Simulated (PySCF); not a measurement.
# RuH5: structure of the quartet

The task is one start of a wider search on RuH5: the quartet, built as square pyramidal. It is relaxed, tested by its Hessian and followed downhill if it is a saddle.

Method: PBE0, basis Ru def2-TZVP with ECP28, H def2-TZVP, scalar-relativistic core potentials, no spin–orbit coupling, density fitting; program: PySCF 2.14.0.

### Step 1. Where the work starts

6 atoms, charge 0, spin multiplicity 4.

Bond lengths: Ru1–H2 1.570 Å, Ru1–H3 1.570 Å, Ru1–H4 1.570 Å, Ru1–H5 1.570 Å, Ru1–H6 1.570 Å. Angles: H2–Ru1–H3 102.0°, H2–Ru1–H4 102.0°, H2–Ru1–H5 102.0°, H2–Ru1–H6 102.0°, H3–Ru1–H4 87.5°, H3–Ru1–H5 156.0°, H3–Ru1–H6 87.5°, H4–Ru1–H5 87.5°, H4–Ru1–H6 156.0°, H5–Ru1–H6 87.5°.

Z-matrix (Å, degrees; charge 0 multiplicity 4):
```
Ru
H  1 1.5700
H  1 1.5700 2 102.00
H  1 1.5700 2 102.00 3 -90.00
H  1 1.5700 2 102.00 3 180.00
H  1 1.5700 2 102.00 3 90.00
```

### Step 2. Relaxation: square pyramidal start, quartet

One driver script runs all steps and calls PySCF; scf.py shows how it sets up the SCF of each step. The optimiser is the driver's own. Before each start the driver seeks the lowest SCF state from one or more starting densities and follows internal instabilities, so scf.py alone need not reach the same state.

The program finds C4v symmetry in the start, which this walk keeps. Threshold on the gradient: 0.0003 Eh/bohr, with a further test on the energy change.

Input file scf.py:

```python
from pyscf import gto, scf, dft
mol = gto.M(atom='''
Ru    -0.000000    -0.000000    -0.002492
H      0.000000     0.000000     1.567508
H      1.535700    -0.000000    -0.328892
H      0.000000     1.535700    -0.328892
H     -1.535700    -0.000000    -0.328892
H     -0.000000    -1.535700    -0.328892''',
    basis={'Ru': 'def2-TZVP', 'H': 'def2-TZVP'},
    ecp={'Ru': 'def2-TZVP'},
    charge=0, spin=3)
mf = dft.UKS(mol, xc='PBE0')
mf.grids.atom_grid = (50, 194)
aux = {'Ru': 'def2-universal-JKFIT', 'H': 'def2-universal-JKFIT'}
mf = mf.density_fit(auxbasis=aux)
mf.kernel()
```

The optimiser's trace:

```
step  energy (Eh)  change (kJ/mol)  largest symmetric gradient (Eh/bohr)
   0   -97.689949             0.00                               0.08173
   1   -97.702962           -34.17                               0.03563
   2   -97.705797           -41.61                               0.00464
   3   -97.705867           -41.79                               0.00086
   4   -97.705882           -41.83                               0.00063
   5   -97.705889           -41.85                               0.00020
   6   -97.705889           -41.85                               0.00005
```

The walk took 9.5 s on 4 threads, shared host.

Geometry (Å) and forces (eV/Å) at some steps:

```
step 0
Ru   0.000   0.000  -0.002   0.000   0.000   4.203
H    0.000   0.000   1.568   0.000   0.000  -0.367
H    1.536   0.000  -0.329   1.386   0.000  -0.959
H    0.000   1.536  -0.329   0.000   1.386  -0.959
H   -1.536   0.000  -0.329  -1.386   0.000  -0.959
H    0.000  -1.536  -0.329   0.000  -1.386  -0.959
step 1
Ru   0.000   0.000   0.060   0.000   0.000   1.832
H    0.000   0.000   1.615   0.000   0.000  -0.168
H    1.565   0.000  -0.356   0.445   0.000  -0.416
H    0.000   1.565  -0.356   0.000   0.445  -0.416
H   -1.565   0.000  -0.356  -0.445   0.000  -0.416
H    0.000  -1.565  -0.356   0.000  -0.445  -0.416
step 3
Ru   0.000   0.000   0.117   0.000   0.000   0.027
H    0.000   0.000   1.659   0.000   0.000   0.011
H    1.575   0.000  -0.382  -0.044   0.000  -0.010
H    0.000   1.575  -0.382   0.000  -0.044  -0.010
H   -1.575   0.000  -0.382   0.044   0.000  -0.010
H    0.000  -1.575  -0.382   0.000   0.044  -0.010
step 6
Ru   0.000   0.000   0.122   0.000   0.000  -0.001
H    0.000   0.000   1.665   0.000   0.000  -0.003
H    1.570   0.000  -0.384  -0.001   0.000   0.001
H    0.000   1.570  -0.384   0.000  -0.001   0.001
H   -1.570   0.000  -0.384   0.001   0.000   0.001
H    0.000  -1.570  -0.384   0.000   0.001   0.001
```

After 6 steps and 41.9 kJ/mol it ends at C4v: Ru–H 1.543 Å, Ru–H 1.650 Å (×4); H–Ru–H 84.6° (×4), H–Ru–H 107.9° (×4), H–Ru–H 144.3° (×2).

### Step 3. Vibrations and properties at this point

On the finer grid the gradient is checked again; gradients at displacements of ±0.01 bohr then give force constants and infrared intensities.

scf.py: that of step 2 with these lines changed.

```diff
@@ -3,6 +3,6 @@
-Ru    -0.000000    -0.000000    -0.002492
-H      0.000000     0.000000     1.567508
-H      1.535700    -0.000000    -0.328892
-H      0.000000     1.535700    -0.328892
-H     -1.535700    -0.000000    -0.328892
-H     -0.000000    -1.535700    -0.328892''',
+Ru    -0.000000    -0.000000     0.004537
+H     -0.000000    -0.000000     1.547309
+H      1.570177     0.000000    -0.501516
+H      0.000000     1.570177    -0.501516
+H     -1.570177     0.000000    -0.501516
+H      0.000000    -1.570177    -0.501516''',
@@ -13 +13 @@
-mf.grids.atom_grid = (50, 194)
+mf.grids.atom_grid = (75, 302)
```

The driver hands on the density of the step before, so the log starts near convergence.

Log of the central SCF (cycles and frontier levels):

```text
init E= -97.7058845403292
[... the frontier-level lines of each cycle are left out ...]
cycle= 1 E= -97.7058845403201  delta_E= 9.07e-12  |g|= 6.42e-06  |ddm|= 6.92e-06
Extra cycle  E= -97.7058845402772  delta_E= 4.29e-11  |g|= 1.21e-05  |ddm|= 1.09e-05
converged SCF energy = -97.7058845402772  <S^2> = 3.7627863  2S+1 = 4.006388
```

The whole step took 24 s.

Geometry: C4v; Ru–H 1.543 Å, Ru–H 1.650 Å (×4); H–Ru–H 84.6° (×4), H–Ru–H 107.9° (×4), H–Ru–H 144.3° (×2).

Harmonic modes (main isotopes):

| symmetry | ω (cm⁻¹) | IR (km/mol) | type |
| --- | --- | --- | --- |
| e | 439i | 0.1 | bend |
| e | 183i | 6.4 | bend |
| b2 | 162 | 0.0 | bend |
| a1 | 904 | 14.8 | bend |
| b1 | 961 | 0.0 | bend |
| e | 1732 | 204 | stretch |
| b1 | 1970 | 0.0 | stretch |
| a1 | 1988 | 26.4 | stretch |
| a1 | 2249 | 12.2 | stretch |

With 4 modes imaginary (up to 439i cm⁻¹) this point is a saddle.

Properties at this point:

| Property | Result |
| --- | --- |
| Dipole moment | 0.47 D |
| Highest occupied level | -7.33 eV |
| Lowest empty level | -4.32 eV |
| Rotational constants | 2.007, 2.007, 1.696 cm⁻¹ |
| Zero-point energy (real modes) | 70.0 kJ/mol |
| Principal polarisabilities | 41.5, 50.9, 50.9 bohr³ |
| Atomisation energy without zero-point energy | 1067 kJ/mol |
| Principal traceless quadrupole moments about the centre of mass | -1.70, -1.70, 3.40 D Å |
| Spin squared ⟨S²⟩ | 3.763 |

Charges (e) and bond orders:

```json
{"atom": "Ru1", "Mulliken": "-0.06", "Löwdin": "-0.10", "polar tensor": "0.43", "spin (Mulliken)": "2.43", "Mayer order to Ru1": "–"}
{"atom": "H2", "Mulliken": "0.05", "Löwdin": "0.07", "polar tensor": "-0.03", "spin (Mulliken)": "-0.11", "Mayer order to Ru1": "0.97"}
{"atom": "H3,4,5,6", "Mulliken": "0.00", "Löwdin": "0.01", "polar tensor": "-0.10", "spin (Mulliken)": "0.17", "Mayer order to Ru1": "0.90"}
```

Mulliken populations on Ru1 (outside its core potential): s 2.82, p 6.78, d 6.46, f 0.01.

### Step 4. Leaving the saddle point

The start is the last point, displaced along its most imaginary mode.

The program finds C1 symmetry in the start. Threshold on the gradient: 0.0003 Eh/bohr, with a further test on the energy change.

scf.py: that of step 3 with these lines changed.

```diff
@@ -3,6 +3,6 @@
-Ru    -0.000000    -0.000000     0.004537
-H     -0.000000    -0.000000     1.547309
-H      1.570177     0.000000    -0.501516
-H      0.000000     1.570177    -0.501516
-H     -1.570177     0.000000    -0.501516
-H      0.000000    -1.570177    -0.501516''',
+Ru     0.000433    -0.000070     0.004537
+H     -0.118456     0.019188     1.547309
+H      1.558089    -0.008006    -0.571743
+H      0.049423     1.572135    -0.490140
+H     -1.582265    -0.008006    -0.431289
+H      0.049423    -1.568219    -0.512892''',
@@ -13 +13 @@
-mf.grids.atom_grid = (75, 302)
+mf.grids.atom_grid = (50, 194)
```

Energy and gradient, step by step (not every step is listed):

```
step  energy (Eh)  change (kJ/mol)  largest gradient (Eh/bohr)
   0   -97.706261             0.00                     0.00165
   1   -97.706364            -0.27                     0.00167
   2   -97.706479            -0.57                     0.00189
   3   -97.706619            -0.94                     0.00210
   4   -97.706792            -1.40                     0.00232
   5   -97.707008            -1.96                     0.00255
   6   -97.707278            -2.67                     0.00279
   7   -97.707618            -3.56                     0.00302
   8   -97.708051            -4.70                     0.00324
   9   -97.708614            -6.18                     0.00345
  10   -97.709373            -8.17                     0.00364
  12   -97.711975           -15.00                     0.00611
  14   -97.717276           -28.92                     0.00852
  16   -97.724973           -49.13                     0.01185
  18   -97.737686           -82.51                     0.00856
  20   -97.738779           -85.38                     0.00294
  22   -97.742045           -93.95                     0.00795
  24   -97.742469           -95.06                     0.01406
  26   -97.743038           -96.56                     0.01001
  28   -97.744991          -101.69                     0.00908
  30   -97.747116          -107.27                     0.00777
  32   -97.747985          -109.55                     0.00203
  34   -97.748079          -109.79                     0.00181
  36   -97.748241          -110.22                     0.00157
  38   -97.748488          -110.87                     0.00687
  40   -97.749462          -113.43                     0.00511
  42   -97.749821          -114.37                     0.00840
  44   -97.750350          -115.76                     0.00204
  46   -97.755525          -129.34                     0.01560
  48   -97.759956          -140.98                     0.00504
  50   -97.760698          -142.92                     0.00221
  52   -97.760870          -143.37                     0.00157
  54   -97.760989          -143.69                     0.00152
  56   -97.761048          -143.84                     0.00071
  57   -97.761063          -143.88                     0.00088
  58   -97.761071          -143.90                     0.00064
  59   -97.761076          -143.92                     0.00068
  60   -97.761080          -143.93                     0.00048
  61   -97.761083          -143.94                     0.00020
```

The walk took 2.3 min.

End point (Cs, 61 steps, 143.9 kJ/mol gained): H–H 0.851 Å, H–H 0.853 Å, Ru–H 1.665 Å, Ru–H 1.787 Å, Ru–H 1.791 Å, Ru–H 1.793 Å, Ru–H 1.796 Å; H–H–Ru 75.9° (×2), H–H–Ru 76.6° (×2), H–Ru–H 27.5° (×2), H–Ru–H 80.1°, H–Ru–H 103.7° (×2), H–Ru–H 118.7° (×2).

### Step 5. Vibrations and properties at this point

The same treatment as at the point before.

scf.py: that of step 4 with these lines changed.

```diff
@@ -3,6 +3,6 @@
-Ru     0.000433    -0.000070     0.004537
-H     -0.118456     0.019188     1.547309
-H      1.558089    -0.008006    -0.571743
-H      0.049423     1.572135    -0.490140
-H     -1.582265    -0.008006    -0.431289
-H      0.049423    -1.568219    -0.512892''',
+Ru     0.017297     0.019908     0.009597
+H     -1.340759    -0.367141     1.108170
+H      0.820529    -1.242563    -0.971204
+H      0.356201     1.617632    -0.310794
+H     -1.599621    -0.677116     0.358157
+H     -0.001361    -1.324485    -1.179529''',
@@ -13 +13 @@
-mf.grids.atom_grid = (50, 194)
+mf.grids.atom_grid = (75, 302)
```

SCF at the final geometry:

```text
init E= -97.7610742916653
[... the frontier-level lines of each cycle are left out ...]
cycle= 1 E= -97.7610742916403  delta_E= 2.5e-11  |g|= 1.8e-05  |ddm|= 2.34e-05
cycle= 2 E= -97.7610742911893  delta_E= 4.51e-10  |g|= 3.86e-05  |ddm|= 4.53e-05
cycle= 3 E= -97.761074291804  delta_E= -6.15e-10  |g|= 1.65e-06  |ddm|= 3.01e-05
cycle= 4 E= -97.7610742918172  delta_E= -1.32e-11  |g|= 1.14e-06  |ddm|= 7.22e-06
Extra cycle  E= -97.761074291822  delta_E= -4.87e-12  |g|= 1.11e-06  |ddm|= 3.1e-06
converged SCF energy = -97.761074291822  <S^2> = 3.7613512  2S+1 = 4.0056716
```

The whole step took 82 s.

Geometry: Cs; H–H 0.852 Å (×2), Ru–H 1.664 Å, Ru–H 1.789 Å (×2), Ru–H 1.795 Å (×2); H–H–Ru 75.9° (×2), H–H–Ru 76.6° (×2), H–Ru–H 27.5° (×2), H–Ru–H 80.1°, H–Ru–H 103.7° (×2), H–Ru–H 118.7° (×2).

Modes, for the most abundant isotopes:

```csv
symmetry,ω (cm⁻¹),IR (km/mol)
a'',249,0.6
a',350,4.0
a',462,19.9
a'',539,0.0
a',617,21.5
a'',845,141
a',889,82.6
a'',1444,1.1
a',1464,3.7
a',1815,127
a'',2951,313
a',2964,192
```

No imaginary mode, so this is a minimum.

Properties at this point:

| Property | Result |
| --- | --- |
| Dipole moment | 2.55 D |
| Highest occupied level | -5.97 eV |
| Lowest empty level | -2.42 eV |
| Rotational constants | 2.096, 2.012, 1.133 cm⁻¹ |
| Zero-point energy | 87.3 kJ/mol |
| Principal polarisabilities | 38.5, 49.5, 52.7 bohr³ |
| Atomisation energy without zero-point energy | 1212 kJ/mol |
| Principal traceless quadrupole moments about the centre of mass | -3.49, 1.58, 1.91 D Å |
| Entropy at 298.15 K and 1 bar (electronic part: spin only) | 276.8 J/(mol K) |
| Heat capacity Cp at 298.15 K | 67.3 J/(mol K) |
| Enthalpy at 298.15 K above 0 K | 14.08 kJ/mol |
| Rotational symmetry number | 1 |
| Spin squared ⟨S²⟩ | 3.761 |

Populations by atom (charges in e):

```json
{"atom": "Ru1", "Mulliken": "0.00", "Löwdin": "-0.30", "polar tensor": "-0.07", "spin (Mulliken)": "2.81", "Mayer order to Ru1": "–"}
{"atom": "H2,3", "Mulliken": "0.03", "Löwdin": "0.09", "polar tensor": "0.05", "spin (Mulliken)": "0.04", "Mayer order to Ru1": "0.40"}
{"atom": "H4", "Mulliken": "-0.11", "Löwdin": "-0.08", "polar tensor": "-0.25", "spin (Mulliken)": "0.11", "Mayer order to Ru1": "1.00"}
{"atom": "H5,6", "Mulliken": "0.03", "Löwdin": "0.10", "polar tensor": "0.10", "spin (Mulliken)": "0.00", "Mayer order to Ru1": "0.39"}
```

Mulliken populations on Ru1 (outside its core potential): s 2.56, p 6.46, d 6.98, f 0.00.

### Step 6. All stationary points

| spin | group | bonds | imaginary modes (cm⁻¹) | ΔE (kJ/mol) | with zero-point energy |
| --- | --- | --- | --- | --- | --- |
| quartet | Cs | H–H 0.852 Å (×2), Ru–H 1.664 Å, Ru–H 1.789 Å (×2), Ru–H 1.795 Å (×2) | none | 0.0 | 0.0 |
| quartet | C4v | Ru–H 1.543 Å, Ru–H 1.650 Å (×4) | 439i, 439i, 183i, 183i | 144.9 | – |

### Step 7. Summary of results

```
                                          quantity                                                                                                                                                                                value
                                           minimum                                                                                                                                                                          quartet, Cs
                                          geometry  H–H 0.852 Å (×2), Ru–H 1.664 Å, Ru–H 1.789 Å (×2), Ru–H 1.795 Å (×2); H–H–Ru 75.9° (×2), H–H–Ru 76.6° (×2), H–Ru–H 27.5° (×2), H–Ru–H 80.1°, H–Ru–H 103.7° (×2), H–Ru–H 118.7° (×2)
                                wavenumbers (cm⁻¹)                                                     249 (a''), 350 (a'), 462 (a'), 539 (a''), 617 (a'), 845 (a''), 889 (a'), 1444 (a''), 1464 (a'), 1815 (a'), 2951 (a''), 2964 (a')
                                     dipole moment                                                                                                                                                                               2.55 D
highest occupied, lowest empty level (either spin)                                                                                                                                                                      -5.97, -2.42 eV
                        polar-tensor charge of Ru1                                                                                                                                                                              -0.07 e
                                 zero-point energy                                                                                                                                                                          87.3 kJ/mol
                               entropy at 298.15 K                                                                                                                                                                      276.8 J/(mol K)
         atomisation energy (no zero-point energy)                                                                                                                                                                          1212 kJ/mol
                                              ⟨S²⟩                                                                                                                                                                                3.761
```

The square pyramidal start (C4v) ends in a minimum of Cs symmetry, after a first stop at a higher-order saddle point 144.9 kJ/mol higher, from which it was pushed off along an imaginary mode. The strongest infrared band lies at 2951 cm⁻¹ (a''). Most of the spin sits on Ru1 (Mulliken spin 2.81, against 3 for the whole molecule). Only this shape and spin were tried, so other structures or states may lie lower. Open d and f shells are described by one determinant, and the ground state may have another occupation or spin.

The search up to here took 4.4 min on 4 threads, shared host.
